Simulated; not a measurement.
# SbRu2: one candidate structure, part 2 of 2

Where does SbRu2 go from the start given, fluorite type (Fm-3m, No. 225)?

DFT PBE, scalar-relativistic, plane waves, PAW. Earlier steps stand in the parts before.

## 4. Full relaxation

Input file input.yaml:

```yaml
crystal:
  lattice:
    - [0.0, 3.0324436512, 3.0324436512]
    - [3.0324436512, 0.0, 3.0324436512]
    - [3.0324436512, 3.0324436512, 0.0]
  atoms:
    - { symbol: Sb, position: [0.0, 0.0, 0.0] }
    - { symbol: Ru, position: [0.25, 0.25, 0.25] }
    - { symbol: Ru, position: [0.75, 0.75, 0.75] }
basis:
  ecutwfc: 420
kpoints:
  mp_grid: { grid: [14, 14, 14] }
hamiltonian:
  xc: pbe
scf:
  occupations: { method: gaussian, width: 0.1 }
output:
  forces: true
  stress: true
  eigenvalues: true
relax:
  adjacent_minimum: "off"
  f_tol: 0.01
  max_steps: 80
  cell: { stress_tol: 0.05 }
```

Launch:

```console
$ dft run input.yaml --threads 1 --pin off --max-ram 2560MiB --backend cpu --events-out ev --progress --plain --runs-dir out
```

The log of the run:

```text
Warning: RAYON_NUM_THREADS=1 ignored (pool sized by the plan → 1); use --threads N
Engine: dft, aarch64-unknown-linux-gnu
Pseudopotentials: kind: paw
Pseudopotential: Sb, paw, valence charge 15, recommended cutoff 420 eV (normal), Sb.paw
Pseudopotential: Ru, paw, valence charge 16, recommended cutoff 420 eV (normal), Ru.paw
Functional definition: PBE
  parameter kappa = 0.804
  parameter beta = 0.06672455060314922
  exchange = pbe_x(kappa = kappa, mu = beta*pi^2/3)
  correlation = pbe_c(beta = beta)
Crystal: 3 atoms, lattice volume = 55.771 Å³
Basis set: ecut = 420 eV, 1067 PW (Γ), exchange–correlation on 60×60×60 points (8 copies of the dense FFT grid, shifted against one another)
Bands: 29, of which v1, the nominal top of the filled ones, is band 24 counted from 1 (23 counted from 0)
Symmetry: 48 space group operations
Space group: Fm-3m (ITA 225), of the structure as read, at distance tolerance 3.8e-5 Å
k-points: 104 of 2744
Non-local potential: Sb, projectors of the file, l = 0: 2, l = 1: 2, l = 2: 2, l = 3: 2
Non-local potential: Ru, projectors of the file, l = 0: 3, l = 1: 2, l = 2: 2, l = 3: 1
PAW form: soft (Blöchl's): semilocal exchange-correlation on the pseudo side does not see the compensation charge
PAW one-centre angular grid: Sb, 590 points (default); XC on 64 Gauss nodes
PAW one-centre angular grid: Ru, 590 points (default); XC on 64 Gauss nodes
Initial density: superposition of atomic densities (neutral atoms: chi_scale 0, normalization atom), corrected by the library's trained network
Initial wavefunctions: pseudopotential atomic-orbital guess
Functional: x = pbe(κ = 0.804, μ = 0.2195149727645171), c = pbe(β = 0.06672455060314922)
SCF iter   1: F=—  HF=-18240.554472 eV  |F-HF|=—  |Δ(HF+E_count)|=         —  Δρ=6.42e-3  dr2=8.56e-3  ethr=1.77e-3  ⟨swp⟩=5.9  Hψ=12089  notcnv=0
preconditioner: auto → LDOS  [metal: Δε(μ)=0.012 eV  Ē_g=6.608 eV  σ=0.100 eV  W_gap=0.07  n_scr=14 (ndim 8)  ℏωp=22.8 eV  f_vac=0.016  D(μ)=5.74/eV (n_scr^D=64)  β→1.0]
SCF iter   2: F=—  HF=-18240.553517 eV  |F-HF|=—  |Δ(HF+E_count)|=   9.54e-4  Δρ=1.26e-3  dr2=6.67e-4  ethr=1.82e-5  ⟨swp⟩=2.1  Hψ=5494  notcnv=0  defer=1
SCF iter   3: F=—  HF=-18240.553498 eV  |F-HF|=—  |Δ(HF+E_count)|=   1.91e-5  Δρ=4.44e-4  dr2=1.08e-4  ethr=1.42e-6  ⟨swp⟩=2.0  Hψ=5340  notcnv=0  defer=1
SCF iter   4: F=—  HF=-18240.553476 eV  |F-HF|=—  |Δ(HF+E_count)|=   2.21e-5  Δρ=1.09e-4  dr2=8.13e-6  ethr=2.30e-7  ⟨swp⟩=2.1  Hψ=3785  notcnv=0  defer=1
SCF iter   5: F=—  HF=-18240.553483 eV  |F-HF|=—  |Δ(HF+E_count)|=   6.93e-6  Δρ=2.55e-5  dr2=3.68e-7  ethr=1.73e-8  ⟨swp⟩=2.8  Hψ=4818  notcnv=0  defer=1
SCF iter   6: F=-18240.553483 eV  HF=-18240.553483 eV  |F-HF|=7.82e-10  |Δ(HF+E_count)|=   8.22e-8  Δρ=3.20e-6  dr2=4.22e-9  ethr=2.13e-10  ⟨swp⟩=7.2  Hψ=13156  notcnv=0
SCF 1 converged in 6 iterations: F = -18240.553483 eV  dr2 = 4.22e-9
relax step   1: F+E_penalty+E_count = -18240.55348294 eV  Δ(F+E_penalty+E_count) = +0.000e0 eV  max|allowed force component| = 2.005e-17 eV/Å  Δτ_max = 0.0000 Å  P = -0.214 GPa  Ω = 55.771 Å³  (6 SCF iters, dr2 threshold 1.00e-7 eV, accepted)
Crystal: 3 atoms, lattice volume = 55.614 Å³
Initial density: handed on by an earlier stage of this run
Initial wavefunctions: those handed on with the density
iter 1 solved again at ethr=6.16e-8 eV; its pass at ethr=3.10e-3 eV (dr2=2.90e-5 eV) is discarded
SCF iter   1: F=—  HF=-18240.553533 eV  |F-HF|=—  |Δ(HF+E_count)|=         —  Δρ=1.90e-4  dr2=2.53e-5  ethr=6.16e-8  ⟨swp⟩=2.0  Hψ=13698  notcnv=0
preconditioner: auto → LDOS  [metal: Δε(μ)=0.012 eV  Ē_g=6.630 eV  σ=0.100 eV  W_gap=0.06  n_scr=14 (ndim 8)  ℏωp=22.8 eV  f_vac=0.015  D(μ)=5.72/eV (n_scr^D=64)  β→1.0]
SCF iter   2: F=—  HF=-18240.553534 eV  |F-HF|=—  |Δ(HF+E_count)|=   8.60e-7  Δρ=8.40e-5  dr2=2.89e-6  ethr=5.39e-8  ⟨swp⟩=2.1  Hψ=4148  notcnv=0
SCF iter   3: F=—  HF=-18240.553533 eV  |F-HF|=—  |Δ(HF+E_count)|=   2.92e-7  Δρ=2.04e-5  dr2=2.33e-7  ethr=6.14e-9  ⟨swp⟩=2.0  Hψ=5292  notcnv=0
SCF iter   4: F=-18240.553533 eV  HF=-18240.553533 eV  |F-HF|=5.58e-9  |Δ(HF+E_count)|=   4.03e-8  Δρ=3.74e-6  dr2=8.74e-9  ethr=2.45e-10  ⟨swp⟩=4.2  Hψ=9426  notcnv=0
SCF 2 converged in 4 iterations: F = -18240.553533 eV  dr2 = 8.74e-9
relax step   2: F+E_penalty+E_count = -18240.55353335 eV  Δ(F+E_penalty+E_count) = -5.040e-5 eV  max|allowed force component| = 5.397e-17 eV/Å  Δτ_max = 0.0000 Å  P = +0.259 GPa  Ω = 55.614 Å³  energy of the carried Pulay correction = +7.166e-5 eV  (4 SCF iters, dr2 threshold 1.15e-7 eV, rejected (line search))
Crystal: 3 atoms, lattice volume = 55.700 Å³
iter 1 solved again at ethr=1.66e-8 eV; its pass at ethr=3.10e-3 eV (dr2=7.79e-6 eV) is discarded
SCF iter   1: F=—  HF=-18240.553560 eV  |F-HF|=—  |Δ(HF+E_count)|=         —  Δρ=1.01e-4  dr2=7.03e-6  ethr=1.66e-8  ⟨swp⟩=2.0  Hψ=13701  notcnv=0
preconditioner: auto → LDOS  [metal: Δε(μ)=0.011 eV  Ē_g=6.619 eV  σ=0.100 eV  W_gap=0.06  n_scr=14 (ndim 8)  ℏωp=22.8 eV  f_vac=0.016  D(μ)=5.73/eV (n_scr^D=64)  β→1.0]
SCF iter   2: F=—  HF=-18240.553563 eV  |F-HF|=—  |Δ(HF+E_count)|=   3.41e-6  Δρ=4.41e-5  dr2=7.97e-7  ethr=1.50e-8  ⟨swp⟩=2.0  Hψ=4078  notcnv=0
SCF iter   3: F=—  HF=-18240.553563 eV  |F-HF|=—  |Δ(HF+E_count)|=   8.39e-8  Δρ=1.07e-5  dr2=6.41e-8  ethr=1.70e-9  ⟨swp⟩=2.0  Hψ=5304  notcnv=0
SCF iter   4: F=—  HF=-18240.553563 eV  |F-HF|=—  |Δ(HF+E_count)|=   1.16e-8  Δρ=1.97e-6  dr2=2.45e-9  ethr=1.36e-10  ⟨swp⟩=2.0  Hψ=4889  notcnv=0
SCF iter   5: F=—  HF=-18240.553563 eV  |F-HF|=—  |Δ(HF+E_count)|=  9.46e-11  Δρ=4.16e-7  dr2=7.21e-11  ethr=5.21e-12  ⟨swp⟩=2.0  Hψ=4649  notcnv=0
SCF iter   6: F=-18240.553563 eV  HF=-18240.553563 eV  |F-HF|=7.28e-12  |Δ(HF+E_count)|=  2.91e-11  Δρ=6.77e-8  dr2=1.51e-12  ethr=1.00e-12  ⟨swp⟩=6.0  Hψ=13389  notcnv=0
SCF 3 converged in 6 iterations: F = -18240.553563 eV  dr2 = 1.51e-12
relax step   3: F+E_penalty+E_count = -18240.55356335 eV  Δ(F+E_penalty+E_count) = -8.040e-5 eV  max|allowed force component| = 1.064e-16 eV/Å  Δτ_max = 0.0000 Å  P = -0.001 GPa  Ω = 55.700 Å³  energy of the carried Pulay correction = +3.248e-5 eV  (6 SCF iters, accepted)
Initial wavefunctions: pseudopotential atomic-orbital guess (no wavefunctions were taken with the density)
iter 1 solved again at ethr=4.05e-8 eV; its pass at ethr=3.10e-3 eV (dr2=1.91e-5 eV) is discarded
SCF iter   1: F=—  HF=-18240.553520 eV  |F-HF|=—  |Δ(HF+E_count)|=         —  Δρ=3.69e-6  dr2=1.36e-9  ethr=4.05e-8  ⟨swp⟩=3.9  Hψ=21211  notcnv=0
eigensolver tolerance schedule: the retry pair's looser diagonalisation over-reported the residual by 14051.58 of it (diagonalisation noise at 0.23 of the residual, at the tolerance the schedule requests for it); recorded, not acted on — ethr = c·dr2/N_el stays at c = 1.0e-1
preconditioner: auto → LDOS  [metal: Δε(μ)=0.011 eV  Ē_g=6.619 eV  σ=0.100 eV  W_gap=0.06  n_scr=14 (ndim 8)  ℏωp=22.8 eV  f_vac=0.015  D(μ)=5.73/eV (n_scr^D=64)  β→1.0]
SCF iter   2: F=—  HF=-18240.553525 eV  |F-HF|=—  |Δ(HF+E_count)|=   4.96e-6  Δρ=7.64e-7  dr2=1.46e-10  ethr=2.88e-12  ⟨swp⟩=3.5  Hψ=6735  notcnv=0
SCF iter   3: F=-18240.553525 eV  HF=-18240.553525 eV  |F-HF|=1.09e-11  |Δ(HF+E_count)|=  3.27e-11  Δρ=1.85e-7  dr2=2.29e-11  ethr=1.00e-12  ⟨swp⟩=7.4  Hψ=15822  notcnv=0
SCF 4 converged in 3 iterations: F = -18240.553525 eV  dr2 = 2.29e-11
relax step   4: F+E_penalty+E_count = -18240.55352541 eV  Δ(F+E_penalty+E_count) = +3.793e-5 eV  max|allowed force component| = 8.789e-17 eV/Å  Δτ_max = 0.0000 Å  P = +0.000 GPa  Ω = 55.700 Å³  stress off target by 2.92e-4 GPa  SCF on the basis re-selected at this cell (its energy is not comparable with the rows above)  (3 SCF iters)
basis re-selected at this cell: Δ(F+E_penalty+E_count) = +3.793e-5 eV, ΔP = +0.001 GPa vs the last step (what re-selecting the basis moved, of the pressure what is left beyond the Pulay correction that the steps carried, after the strain that the cell walked since its last selection, with what the two solves' SCF thresholds leave and, on support functions, any second-order correction that the steps lacked; it is no measure of the basis error at this ecutwfc). This SCF's stress stands 2.92e-4 GPa from its target on what of the cell is left free (relax.cell.stress_tol is 5.00e-2 GPa) and its largest allowed force component is 8.79e-17 eV/Å (relax.f_tol is 1.00e-2 eV/Å): within both
SCF converged after 3 iterations
Free energy (F): -18240.553525 eV
Harris-Foulkes:  -18240.553525 eV  (|F-HF|=1.09e-11)
Internal energy: -18240.524892 eV  (E = F + TS)
E sigma→0 (E₀):  -18240.539209 eV
Entropy (-TS):   -0.028633 eV (-9.544 meV/atom)
Fermi energy:    16.160344 eV
--- Per-component energies (eV) ---
  E_band       = -378.912178
  E_kinetic    = 1242.427731
  E_local      = -4701.013946  (includes V_loc(G=0)·N_el)
  E_nonlocal   = 1059.216884
  E_hartree    = 1772.042611
  E_xc         = -518.703885
  E_vxc        = -573.711385  (∫ρ·V_xc dr)
  E_paw        = -11504.463017  (= ΣΔE_a)
  E_vpaw       = -949.915993  (= ΣTr[D̂ρ^β])
  E_aug_tail   = -0.000353  (compensation charges beyond the density's cutoff)
  E_ewald      = -5590.030918
  E_smearing   = -0.028633  (= −TS)
  E_closure    = -0.000000  (closes the sum)
  Σ components = -18240.553525   (vs F -18240.553525, Δ=0.00e0)
--- Forces (eV/Å), atoms counted from 1 ---
  atom   1  Sb    -0.00000000     0.00000000    -0.00000000
  atom   2  Ru    -0.00000000    -0.00000000    -0.00000000
  atom   3  Ru     0.00000000     0.00000000     0.00000000
  max |Σ_I F_I| component: 2.31e-17 eV/Å
--- Stress (GPa, compression-positive) ---
        0.000292       0.000000       0.000000
        0.000000       0.000292       0.000000
        0.000000       0.000000       0.000292
  P = ⅓ Tr σ = 0.0003 GPa (0.003 kbar)
--- Band table (eV; the first three rows and the last of 104) ---
  k-point 0: bands = ["-55.7164", "-55.6781", "-25.8241", "-25.8241", "-25.8241", "-25.6810", "-25.6810", "-25.6810", "-12.4495", "-12.4495", "-12.4495", "-12.4184", "-12.4184", "4.9933", "11.5552", "11.5552", "11.5552", "13.0775", "13.0775", "16.3802", "16.3802", "16.3802", "17.5603", "17.5603", "19.1175", "21.5972", "21.5972", "21.5972", "21.8077"]
  k-point 1: bands = ["-55.7159", "-55.6786", "-25.8224", "-25.8224", "-25.8223", "-25.6833", "-25.6829", "-25.6829", "-12.4504", "-12.4497", "-12.4497", "-12.4183", "-12.4183", "5.0405", "11.5289", "11.5868", "11.5868", "13.1114", "13.1114", "16.2987", "16.3361", "16.3361", "17.4357", "17.4357", "19.2033", "20.7862", "21.3283", "21.3283", "22.1993"]
  k-point 2: bands = ["-55.7145", "-55.6800", "-25.8172", "-25.8172", "-25.8168", "-25.6899", "-25.6883", "-25.6883", "-12.4528", "-12.4503", "-12.4503", "-12.4179", "-12.4179", "5.1768", "11.4609", "11.6786", "11.6786", "13.2133", "13.2133", "16.0750", "16.2052", "16.2052", "17.1053", "17.1053", "19.1751", "20.0077", "21.0918", "21.0918", "22.7429"]
  k-point 103: bands = ["-55.6984", "-55.6956", "-25.8537", "-25.8458", "-25.7725", "-25.7350", "-25.6631", "-25.6569", "-12.4652", "-12.4622", "-12.4567", "-12.4157", "-12.4137", "6.4719", "11.3301", "11.8788", "13.1277", "13.9104", "14.0684", "14.0905", "15.1777", "15.2385", "15.7239", "15.9827", "16.0204", "18.0430", "18.0971", "23.8482", "24.0247"]
--- Relaxed structure (3 steps of the walk, 2 accepted, 1 SCFs on fresh bases) ---
  F+E_penalty+E_count = -18240.55352541 eV   max|allowed force component| = 8.789e-17 eV/Å   (the final SCF, on the basis selected at the relaxed cell)
  cell:  # Å, volume = 55.6997 Å³
    - [-5.09537203289559e-35, 3.031150542980981, 3.031150542980981]
    - [3.031150542980981, -9.171669659212063e-34, 3.031150542980981]
    - [3.031150542980981, 3.031150542980981, -2.547686016447795e-34]
  atoms:
    - { symbol: Sb, position: [-6.395187119544683e-36, -7.608067435320373e-36, 9.096602368317847e-35] }
    - { symbol: Ru, position: [0.24999999999999997, 0.24999999999999997, 0.24999999999999997] }
    - { symbol: Ru, position: [0.75, 0.75, 0.75] }
```

Wall time 33 s (1 thread of Arm Neoverse V1, shared host); peak memory 0.43 GiB.

Relaxation path:

```
step  E - E(step 1) (eV/cell)  largest force component (eV/Å)  pressure (GPa)  volume (Å³)
   1                   0.0000                          0.0000           -0.21        55.77
   2                   0.0000                          0.0000            0.26        55.61
   3                  -0.0001                          0.0000            0.00        55.70
   4                   0.0000                          0.0000            0.00        55.70
```

Step 1 is the start. Step 4 repeats the geometry before it on a plane-wave basis chosen anew for that cell, so its energy need not be comparable with the rows above. Step 2 was tried and not accepted.

Lengths and angles in the start's conventional setting:

|  | before | after | change |
| --- | --- | --- | --- |
| a (Å) | 6.065 | 6.062 | 0.0 % |
| b (Å) | 6.065 | 6.062 | 0.0 % |
| c (Å) | 6.065 | 6.062 | 0.0 % |
| volume (Å³/atom) | 18.59 | 18.57 | -0.1 % |
| shortest distance (Å) | 2.626 | 2.625 | 0.0 % |
| space group (0.01 Å) | Fm-3m | Fm-3m | same |

The run keeps the 48 symmetry operations of the start, so it could not have lowered the symmetry.

## 5. Changed: xc pbesol, ecutwfc left out

Edit input.yaml of step 4 so:

```diff
@@ -9,4 +9,2 @@
     - { symbol: Ru, position: [0.75, 0.75, 0.75] }
-basis:
-  ecutwfc: 420
 kpoints:
@@ -14,3 +12,3 @@
 hamiltonian:
-  xc: pbe
+  xc: pbesol
 scf:
@@ -19,4 +17,4 @@
   forces: true
+  eigenvalues: true
   stress: true
-  eigenvalues: true
 relax:
```

Launch:

```console
$ dft run input.yaml --threads 1 --pin off --max-ram 2560MiB --backend cpu --events-out ev --progress --plain --runs-dir out
```

The log of the run (excerpt; [...] marks lines left out):

```text
Warning: RAYON_NUM_THREADS=1 ignored (pool sized by the plan → 1); use --threads N
[...]
Pseudopotentials: kind: paw
Pseudopotential: Sb, paw, valence charge 15, recommended cutoff 420 eV (normal), Sb.paw
Pseudopotential: Ru, paw, valence charge 16, recommended cutoff 420 eV (normal), Ru.paw
Functional definition: PBEsol
[...]
Crystal: 3 atoms, lattice volume = 55.771 Å³
Basis set: ecut = 420 eV, 1067 PW (Γ), exchange–correlation on 60×60×60 points (8 copies of the dense FFT grid, shifted against one another)
Bands: 29, of which v1, the nominal top of the filled ones, is band 24 counted from 1 (23 counted from 0)
Symmetry: 48 space group operations
Space group: Fm-3m (ITA 225), of the structure as read, at distance tolerance 3.8e-5 Å
k-points: 104 of 2744
[...]
SCF iter   1: F=—  HF=-18039.637756 eV  |F-HF|=—  |Δ(HF+E_count)|=         —  Δρ=1.10e-2  dr2=7.15e-2  ethr=1.77e-3  ⟨swp⟩=5.9  Hψ=12104  notcnv=0
[...]
  atom   3  Ru     0.00000000     0.00000000     0.00000000
[...]
--- Stress (GPa, compression-positive) ---
        0.017353       0.000000       0.000000
        0.000000       0.017353       0.000000
        0.000000       0.000000       0.017353
  P = ⅓ Tr σ = 0.0174 GPa (0.174 kbar)
--- Band table (eV; the first three rows and the last of 104) ---
[...]
--- Relaxed structure (5 steps of the walk, 4 accepted, 1 SCFs on fresh bases) ---
  F+E_penalty+E_count = -18039.66568056 eV   max|allowed force component| = 6.322e-17 eV/Å   (the final SCF, on the basis selected at the relaxed cell)
  cell:  # Å, volume = 53.6732 Å³
    - [-1.4776578895397214e-33, 2.993935273151997, 2.993935273151997]
    - [2.993935273151997, -3.770575304342737e-33, 2.993935273151997]
    - [2.993935273151997, 2.993935273151997, -3.120915370148549e-33]
  atoms:
    - { symbol: Sb, position: [1.3111511868152681e-34, -2.094285954342268e-34, 7.248338159845994e-35] }
    - { symbol: Ru, position: [0.25, 0.25, 0.25] }
    - { symbol: Ru, position: [0.7500000000000001, 0.7500000000000001, 0.7500000000000001] }
```

Wall time 51 s (1 thread of Arm Neoverse V1, shared host); peak memory 0.43 GiB.

```tsv
run	ending	energy change	pressure (GPa)	gap (eV)	force (eV/Å)	cycles	time
step 4	converged	-	0.0	0.00	0.00	-	33 s
variant	converged	not comparable	0.0	0.00	0.00	-	51 s
```

Total energies don't compare across a change of functional; the final volume goes from 55.70 to 53.67 Å³. Cost: 51 s against 33 s.

## 6. Results

This closing draws on all 2 parts. Changes of volume or cell count from the first structure of part 1.

Formation energies count from the elements, computed with the same settings in runs not shown here.

| quantity | value |
| --- | --- |
| cell (conventional) | a = 6.062 Å, b = 6.062 Å, c = 6.062 Å, α = 90.00°, β = 90.00°, γ = 90.00° |
| space group | Fm-3m (No. 225) |
| volume | 18.57 Å³/atom |
| gap on the mesh | none (metal) |
| formation energy from the elements | +0.443 eV/atom |

In words: The space group stayed Fm-3m, and from the first guess the volume went from 17.56 to 18.57 Å³/atom. The formation energy of +0.44 eV/atom is positive, so the elements lie lower than this structure; another structure of the compound can lie lower. Spin-orbit coupling is left out for Sb.
